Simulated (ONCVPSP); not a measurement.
**Tungsten: generating and testing an ONCV potential**

Do these settings give a usable potential? It is generated, then checked for transferability, scattering, ghosts and hardness.

Program: ONCVPSP 4.0.1.1 (patched build). Reference atom: PBE, scalar-relativistic, spherical and spin-unpolarised. All values are calculated.

## (1) Settings

The settings as typed:

| Quantity | Value |
| --- | --- |
| element | tungsten (W, Z = 74) |
| type | optimised norm-conserving Vanderbilt (ONCV) |
| frozen core | [Kr] 4d10 4f14 5s2 |
| valence charge | 12 |
| reference configuration | 5p6 5d4 6s2 |
| partial waves | 6s: rc 2.80 bohr, ncon 5, nbas 9, qcut 1.9 1/bohr, 2 projectors, debl 1.6 Ha; 5p: rc 1.15 bohr, ncon 4, nbas 7, qcut 6.3 1/bohr, 3 projectors, debl 3.9 Ha; 5d: rc 2.80 bohr, ncon 4, nbas 8, qcut 6.7 1/bohr, 2 projectors, debl 0.6 Ha |
| local potential | polynomial inside 0.95 bohr (lpopt 5, dvloc0 1 Ha) |
| core correction | Teter function fitted to the true core (icmod 2), fcfact 0.65 |

## (2) Generation

W.dat

```
# ATOM AND REFERENCE CONFIGURATION
# atsym  z   nc   nv     iexc    psfile
  W 74.00   11    3        4      upf
#
#   n    l    f
    1    0    2.00
    2    0    2.00
    2    1    6.00
    3    0    2.00
    3    1    6.00
    3    2   10.00
    4    0    2.00
    4    1    6.00
    4    2   10.00
    4    3   14.00
    5    0    2.00
    5    1    6.00
    5    2    4.00
    6    0    2.00
#
# PSEUDOPOTENTIAL AND OPTIMIZATION
# lmax
    2
#
#   l,   rc,      ep,       ncon, nbas, qcut
    0    2.80    0.00    5    9    1.90
    1    1.15    0.00    4    7    6.30
    2    2.80    0.00    4    8    6.70
#
# LOCAL POTENTIAL
# lloc, lpopt,  rc(5),   dvloc0
    4    5    0.95    1.00
#
# VANDERBILT-KLEINMAN-BYLANDER PROJECTORs
# l, nproj, debl
    0    2    1.60
    1    3    3.90
    2    2    0.60
#
# MODEL CORE CHARGE
# icmod, fcfact, rcfact
    2    0.65    0.70
#
# LOG DERIVATIVE ANALYSIS
# epsh1, epsh2, depsh
   -3.00    5.00    0.02
#
# OUTPUT GRID
# rlmax, drl
    6.00    0.01
#
# TEST CONFIGURATIONS
# ncnf
    4
# nvcnf
#   n    l    f
    3
    5    1    6.00
    5    2    4.00
    6    0    1.00
#
    3
    5    1    6.00
    5    2    4.00
    6    0    0.00
#
    3
    5    1    6.00
    5    2    3.00
    6    0    0.00
#
    3
    5    1    6.00
    5    2    5.00
    6    0    1.00
#
```

The run is started by

```
$ oncvpsp.x < W.dat > W.out
```

Output in W.out (without the consistency checks and plot data):

```text
ONCVPSP  (Optimized Norm-Conservinng Vanderbilt PSeudopotential)
scalar-relativistic version 4.0.1.1, modified

#   n    l    f        energy (Ha)
    1    0    2.00    -2.5540165E+03
    2    0    2.00    -4.4081250E+02
    2    1    6.00    -3.8546869E+02
    3    0    2.00    -1.0152223E+02
    3    1    6.00    -8.5135760E+01
    3    2   10.00    -6.6302367E+01
    4    0    2.00    -2.0944040E+01
    4    1    6.00    -1.5570103E+01
    4    2   10.00    -8.7621447E+00
    4    3   14.00    -1.2203271E+00
    5    0    2.00    -2.9058909E+00
    5    1    6.00    -1.5876493E+00
    5    2    4.00    -1.6464925E-01
    6    0    2.00    -2.0995059E-01

Reference configufation results
  iterations    36
  all-electron total energy (Ha)   -1.61425134D+04

Begin loop to  construct optimized pseudo wave functions
and semi-local pseudopoentials for all angular momenta

   Wellstate for l =  0  n =  8
     eigenvalue =   1.3900
     asymptotic potential =   1.8900
     half-point radius =  5.2865

Calculating optimized projector #   1

 for l=   0

    Fraction of norm inside rc  0.421340
    Optimizing pswf for qcut=   1.91 a_B^-1,  ecut=   1.82 Ha
    Residual kinetic energy error=  1.19D-02 Ha

    Energy error per electron        Cutoff
         Ha          eV             Ha
         0.01000     0.27211        1.92
         0.00100     0.02721       12.17
         0.00010     0.00272       25.65
         0.00001     0.00027       29.46

Calculating optimized projector #   2

 for l=   0

    Fraction of norm inside rc  0.150528
    Optimizing pswf for qcut=   1.91 a_B^-1,  ecut=   1.82 Ha
    Residual kinetic energy error=  1.93D-01 Ha

    Energy error per electron        Cutoff
         Ha          eV             Ha
         0.01000     0.27211        5.68
         0.00100     0.02721       14.69
         0.00010     0.00272       26.68
         0.00001     0.00027       30.38

   Wellstate for l =  1  n =  7
     eigenvalue =   2.3124
     asymptotic potential =   2.8124
     half-point radius =  3.0761

   Wellstate for l =  1  n =  8
     eigenvalue =   6.2124
     asymptotic potential =   6.7124
     half-point radius =  2.7015

Calculating optimized projector #   1

 for l=   1

    Fraction of norm inside rc  0.445941
    Optimizing pswf for qcut=   6.32 a_B^-1,  ecut=  19.96 Ha
    Residual kinetic energy error=  1.87D-02 Ha

    Energy error per electron        Cutoff
         Ha          eV             Ha
         0.01000     0.27211       23.77
         0.00100     0.02721       89.56
         0.00010     0.00272      109.44
         0.00001     0.00027      127.18

Calculating optimized projector #   2

 for l=   1

    Fraction of norm inside rc  0.057229
    Optimizing pswf for qcut=   6.32 a_B^-1,  ecut=  19.96 Ha
    Residual kinetic energy error=  9.00D-03 Ha

    Energy error per electron        Cutoff
         Ha          eV             Ha
         0.01000     0.27211       19.33
         0.00100     0.02721       59.86
         0.00010     0.00272      145.00
         0.00001     0.00027      168.06

Calculating optimized projector #   3

 for l=   1

    Fraction of norm inside rc  0.040833
    Optimizing pswf for qcut=   6.32 a_B^-1,  ecut=  19.96 Ha
    Residual kinetic energy error=  2.74D-02 Ha

    Energy error per electron        Cutoff
         Ha          eV             Ha
         0.01000     0.27211       26.56
         0.00100     0.02721       83.68
         0.00010     0.00272      110.82
         0.00001     0.00027      154.56

   Wellstate for l =  2  n =  6
     eigenvalue =   0.4354
     asymptotic potential =   0.9354
     half-point radius =  5.0609

Calculating optimized projector #   1

 for l=   2

    Fraction of norm inside rc  0.814382
    Optimizing pswf for qcut=   6.70 a_B^-1,  ecut=  22.45 Ha
    Residual kinetic energy error=  1.48D-09 Ha

    Energy error per electron        Cutoff
         Ha          eV             Ha
         0.01000     0.27211        9.52
         0.00100     0.02721       12.51
         0.00010     0.00272       14.96
         0.00001     0.00027       16.95

Calculating optimized projector #   2

 for l=   2

    Fraction of norm inside rc  0.192934
    Optimizing pswf for qcut=   6.70 a_B^-1,  ecut=  22.45 Ha
    Residual kinetic energy error=  2.21D-09 Ha

    Energy error per electron        Cutoff
         Ha          eV             Ha
         0.01000     0.27211        9.10
         0.00100     0.02721       12.33
         0.00010     0.00272       15.01
         0.00001     0.00027       17.15

Construct Vanderbilt / Kleinmman-Bylander projectors

B matrix Hermiticity error, ll=   0
   1   2   -8.2654E-05

  Orthonormal projector coefficients  1.1399E+01  1.0094E+00

B matrix Hermiticity error, ll=   1
   1   2   -6.0497E-04
   1   3    1.2066E-03
   2   3    2.8364E-04

  Orthonormal projector coefficients -1.6439E+02  1.7585E+01  2.9001E+00

B matrix Hermiticity error, ll=   2
   1   2    5.0077E-05

  Orthonormal projector coefficients  5.6368E+00 -1.2045E+00

Model core correction analysis
  based on d2Exc/dn_idn_j

d2excae - all-electron derivatives

   -2.512009D-02   -1.429828D-02   -2.556739D-03
   -1.429828D-02   -1.789952D-02   -1.296839D-02
   -2.556396D-03   -1.296653D-02   -2.405101D-02

d2excps - pseudofunction derivatives with no core correction

   -3.828574D-02   -1.786863D-02   -3.342718D-03
   -1.786897D-02   -1.998458D-02   -1.383595D-02
   -3.342413D-03   -1.383402D-02   -2.417916D-02

rms 2nd derivative error    4.783493E-03

amplitude prefactor, scale prefactor
    7.9071    1.2637

d2excps - pseudofunction derivatives with core correction

   -2.563975D-02   -1.478281D-02   -3.081100D-03
   -1.478282D-02   -1.894793D-02   -1.372460D-02
   -3.080779D-03   -1.372259D-02   -2.414066D-02

rms 2nd derivative error    6.271792E-04

Pseudoatom total energy  -46.043989

Diagnostic tests using Vanderbilt-Kleinman-Bylander pseudopotentials
  1 or more projectors used as specified by nproj input data

   l    rcore       rmatch      e in        delta e   norm test  slope test

   0   2.8130055   2.8984144  -0.2099506  -0.0000006   1.0000141   1.0000222
   0   2.8130055   2.8984144   1.3900494   0.0000079   0.9999858   0.9999858

   1   1.1536431   1.1886702  -1.5876493  -0.0000187   1.0001718   1.0002497
   1   1.1536431   1.1886702   2.3123507   0.0000194   1.0006175   1.0006175
   1   1.1536431   1.1886702   6.2123507   0.0000911   1.0008804   1.0008804

   2   2.8130055   2.8984144  -0.1646492  -0.0000012   1.0000640   1.0000652
   2   2.8130055   2.8984144   0.4353508   0.0000001   1.0001276   1.0001276

 Testing for bound ghosts
   n   l    E NL Schr. Eq   E Basis Diag.   E Cutoff

       0                      -10.386144     43.89  WARNING - GHOST(-)
   1   0       -0.209951       -0.208939     43.89

       1                      -79.490311    226.45  WARNING - GHOST(-)
   2   1       -1.587668       -1.584700    226.45

   3   2       -0.164650       -0.164458     43.61

 Testing for highly-localized positive-energy ghosts
       l    <radius>/rc     E Basis Diag.   E Cutoff

       0        0.299469        1.013436     43.89  WARNING - GHOST(+)

       1        0.521802       14.870567    226.45  WARNING - GHOST(+)

       1        0.958222       52.661473    226.45  WARNING - GHOST(+)

Test configuration 0

   n   l     f        eae           eps        diff
   1   0  2.0000-2554.01648257
   2   0  2.0000 -440.81249975
   2   1  6.0000 -385.46869021
   3   0  2.0000 -101.52222840
   3   1  6.0000  -85.13576036
   3   2 10.0000  -66.30236720
   4   0  2.0000  -20.94403960
   4   1  6.0000  -15.57010256
   4   2 10.0000   -8.76214472
   4   3 14.0000   -1.22032709
   5   0  2.0000   -2.90589091
   5   1  6.0000   -1.58764932   -1.58766803   -1.87D-05
   5   2  4.0000   -0.16464925   -0.16465043   -1.18D-06
   6   0  2.0000   -0.20995059   -0.20995116   -5.76D-07

    Total energies and differences
      AE_ref= -1.61425134D+04  AE_tst= -1.61425134D+04  dif=  0.00D+00
      PS_ref= -4.60439892D+01  PS_tst= -4.60439892D+01  dif= -2.27D-13
      PSP excitation error=  2.27D-13

Test configuration 1

   n   l     f        eae           eps        diff
   1   0  2.0000-2554.29339267
   2   0  2.0000 -441.08744223
   2   1  6.0000 -385.74369191
   3   0  2.0000 -101.79738334
   3   1  6.0000  -85.41091876
   3   2 10.0000  -66.57739252
   4   0  2.0000  -21.21929772
   4   1  6.0000  -15.84531711
   4   2 10.0000   -9.03722917
   4   3 14.0000   -1.49534176
   5   0  2.0000   -3.18114191
   5   1  6.0000   -1.86379527   -1.86184989    1.95D-03
   5   2  4.0000   -0.43098130   -0.43064980    3.32D-04
   6   0  1.0000   -0.44766545   -0.44784027   -1.75D-04

    Total energies and differences
      AE_ref= -1.61425134D+04  AE_tst= -1.61421869D+04  dif=  3.26D-01
      PS_ref= -4.60439892D+01  PS_tst= -4.57173202D+01  dif=  3.27D-01
      PSP excitation error= -2.07D-04

Test configuration 2

   n   l     f        eae           eps        diff
   1   0  2.0000-2554.61257383
   2   0  2.0000 -441.40399517
   2   1  6.0000 -386.06033646
   3   0  2.0000 -102.11383988
   3   1  6.0000  -85.72738216
   3   2 10.0000  -66.89373317
   4   0  2.0000  -21.53583630
   4   1  6.0000  -16.16181158
   4   2 10.0000   -9.35356450
   4   3 14.0000   -1.81143461
   5   0  2.0000   -3.49679521
   5   1  6.0000   -2.17922323   -2.17475782    4.47D-03
   5   2  4.0000   -0.73062511   -0.72964294    9.82D-04

    Total energies and differences
      AE_ref= -1.61425134D+04  AE_tst= -1.61416107D+04  dif=  9.03D-01
      PS_ref= -4.60439892D+01  PS_tst= -4.51406906D+01  dif=  9.03D-01
      PSP excitation error= -6.12D-04

Test configuration 3

   n   l     f        eae           eps        diff
   1   0  2.0000-2555.09139038
   2   0  2.0000 -441.88462466
   2   1  6.0000 -386.54100199
   3   0  2.0000 -102.59157382
   3   1  6.0000  -86.20512918
   3   2 10.0000  -67.37199265
   4   0  2.0000  -22.01305344
   4   1  6.0000  -16.63916079
   4   2 10.0000   -9.83111873
   4   3 14.0000   -2.28795387
   5   0  2.0000   -3.96754052
   5   1  6.0000   -2.63955155   -2.63644854    3.10D-03
   5   2  3.0000   -1.14320517   -1.14128366    1.92D-03

    Total energies and differences
      AE_ref= -1.61425134D+04  AE_tst= -1.61406779D+04  dif=  1.84D+00
      PS_ref= -4.60439892D+01  PS_tst= -4.42092200D+01  dif=  1.83D+00
      PSP excitation error=  6.96D-04

Test configuration 4

   n   l     f        eae           eps        diff
   1   0  2.0000-2553.94714096
   2   0  2.0000 -440.73968271
   2   1  6.0000 -385.39597496
   3   0  2.0000 -101.45025768
   3   1  6.0000  -85.06379327
   3   2 10.0000  -66.23009412
   4   0  2.0000  -20.87210544
   4   1  6.0000  -15.49803889
   4   2 10.0000   -8.68978836
   4   3 14.0000   -1.14802370
   5   0  2.0000   -2.83482258
   5   1  6.0000   -1.52168532   -1.51889274    2.79D-03
   5   2  5.0000   -0.12191892   -0.12184551    7.34D-05
   6   0  1.0000   -0.18909384   -0.18951916   -4.25D-04

    Total energies and differences
      AE_ref= -1.61425134D+04  AE_tst= -1.61424568D+04  dif=  5.65D-02
      PS_ref= -4.60439892D+01  PS_tst= -4.59870149D+01  dif=  5.70D-02
      PSP excitation error= -4.25D-04
```

Run time: 5.4 s. Hardware: 1 thread of Neoverse-V2, shared host.

All-electron and pseudo partial waves u(r) = r·R(r), from the program's wave files:

```csv
r (bohr),5d AE,5d PS
0.140,0.1929,0.0033
0.280,-0.2009,0.0247
0.420,-0.3167,0.0771
0.560,-0.1342,0.1637
0.700,0.1261,0.2776
0.840,0.3571,0.4044
0.980,0.5290,0.5268
1.120,0.6424,0.6295
1.260,0.7076,0.7025
1.400,0.7368,0.7429
1.540,0.7405,0.7536
1.680,0.7271,0.7415
1.820,0.7025,0.7143
1.960,0.6713,0.6790
2.100,0.6364,0.6404
2.240,0.5999,0.6015
2.380,0.5630,0.5635
2.520,0.5267,0.5268
2.660,0.4915,0.4915
2.800,0.4576,0.4576
2.940,0.4253,0.4253
3.080,0.3948,0.3947
3.220,0.3659,0.3659
3.360,0.3388,0.3387
3.500,0.3133,0.3133
3.640,0.2896,0.2895
```

Densities times 4π (e/bohr³); a dash where the program caps the true core:

```csv
r (bohr),pseudo valence,true core,model core
0.140,0.1862,–,55
0.420,2.197,–,41.48
0.700,5.507,–,23.22
0.980,7.543,10.83,9.276
1.260,4.992,2.513,2.442
1.540,2.556,0.6277,0.351
1.820,1.276,0.1583,0.01387
2.100,0.6956,0.04051,0.0006946
2.380,0.4208,0.01064,0.000649
2.660,0.2712,0.002897,3.848e-07
2.940,0.1801,0.0008197,5.374e-05
3.220,0.1208,0.0002415,5.424e-06
3.500,0.08113,7.393e-05,4.316e-06
```

## (3) Transferability, from the output's test configurations

The tests as a table, with energies relative to 5p6 5d4 6s2.

| valence configuration | charge | ΔE all-electron (eV) | error AE − PS (meV) |
| --- | --- | --- | --- |
| 5p6 5d4 6s1 | +1 | 8.883 | -5.6 |
| 5p6 5d4 6s0 | +2 | 24.563 | -17 |
| 5p6 5d3 6s0 | +3 | 49.946 | +19 |
| 5p6 5d5 6s1 | 0 | 1.539 | -12 |

## (4) Does it scatter like the atom?

Taken from the files of the generation run. The phase is arctan(r·R′/R) of the radial function R, unwrapped, with energies in Ha. A pole is an energy at which the radial function vanishes at the test radius. The pseudo phase is shifted by a multiple of π to meet the all-electron one at the reference energy. Levels narrower than the energy grid can be missing from the poles. The last column is the largest difference on the grid between −0.5 and +0.5 Ha.

| channel | radius (bohr) | reference (Ha) | poles AE | poles PS | window around the reference with phases within 0.05 rad (Ha) | largest difference near zero (rad) |
| --- | --- | --- | --- | --- | --- | --- |
| s | 2.85 | -0.21 | -2.90, 0.71, 4.62 | 0.70, 1.02, 4.64 | -2.9 to 1.0 | 0.001 |
| p | 1.17 | -1.59 | 4.33 | 4.33 | the whole range | 0.000 |
| d | 2.85 | -0.16 | 0.05, 2.69 | 0.05, 2.70 | below 4.2 | 0.000 |

Phases (rad) along the scan:

```csv
E (Ha),s AE,s PS,d AE,d PS
-2.98,1.363,-1.757,1.401,1.401
-2.54,-1.774,-1.779,1.383,1.383
-2.10,-1.810,-1.812,1.360,1.360
-1.66,-1.863,-1.866,1.324,1.324
-1.22,-1.967,-1.970,1.263,1.263
-0.78,-2.268,-2.271,1.116,1.116
-0.34,-3.650,-3.650,-0.075,-0.075
0.10,-4.466,-4.467,-1.620,-1.620
0.54,-4.666,-4.668,-1.973,-1.973
0.98,-4.776,-4.788,-3.190,-3.189
1.42,-4.891,-8.033,-4.333,-4.332
1.86,-5.138,-8.273,-4.559,-4.558
2.30,-6.501,-9.547,-4.655,-4.654
2.74,-7.501,-10.618,-4.719,-4.718
3.18,-7.686,-10.817,-4.779,-4.777
3.62,-7.763,-10.898,-4.860,-4.859
4.06,-7.810,-10.947,-5.050,-5.065
4.50,-7.845,-10.984,-6.340,-6.780
4.94,-7.877,-11.019,-7.523,-7.633
```

## (5) Plane-wave cutoff and ghosts

From the same output: the cutoffs (Ha) at which the residual kinetic energy of the hardest occupied pseudo-wave falls to 1 and 0.1 mHa per electron are 90 Ha and 109 Ha.

The program's own ghost test: GHOST(-) flagged for s at -282.6 eV, p at -2163.0 eV; GHOST(+) flagged for s at 27.6 eV, p at 404.6 eV, p at 1433.0 eV.

Cutoff (Ha) at which the first wave of each channel reaches a given error (Ha per electron):

```csv
error,s,p,d
1.0e-02,1.9,23.8,9.5
3.2e-03,4.8,51.3,11.1
1.0e-03,12.2,89.6,12.5
3.2e-04,22.4,100.8,13.7
1.0e-04,25.7,109.4,15.0
3.2e-05,28.0,116.7,16.0
1.0e-05,29.5,127.2,16.9
```

## (6) Outcome

| quantity | value |
| --- | --- |
| cutoffs for 1 and 0.1 mHa per electron, occupied waves | 90 Ha and 109 Ha |
| bound ghosts | s at -282.62 eV, p at -2163.04 eV |
| GHOST(+) flags | s at 28 eV, p at 405 eV, p at 1433 eV |
| largest test error (AE − PS) | +19 meV, for 5p6 5d3 6s0 |
| largest phase difference near zero energy, channels read | 0.001 rad |
| rms error of d²Exc/dn², without and with the model core | 4.78 and 0.63 mHa |

**Reading.** A bound ghost (s, p) makes it unfit for use: electrons can fall into a state that the atom doesn't have. By total energies transferability is good: the largest error is 19 meV on 49.9 eV, for 5p6 5d3 6s0. Atomic tests can pass in spite of a ghost, since they solve only for the levels asked. It counts as very hard, with 90 Ha needed at the looser tolerance. At the looser tolerance the 5p wave is the slowest; 5d needs 13 Ha. Near zero energy the phases of the channels with partial waves agree within 0.001 rad. The program also flags highly localised states, GHOST(+) (s, p). 
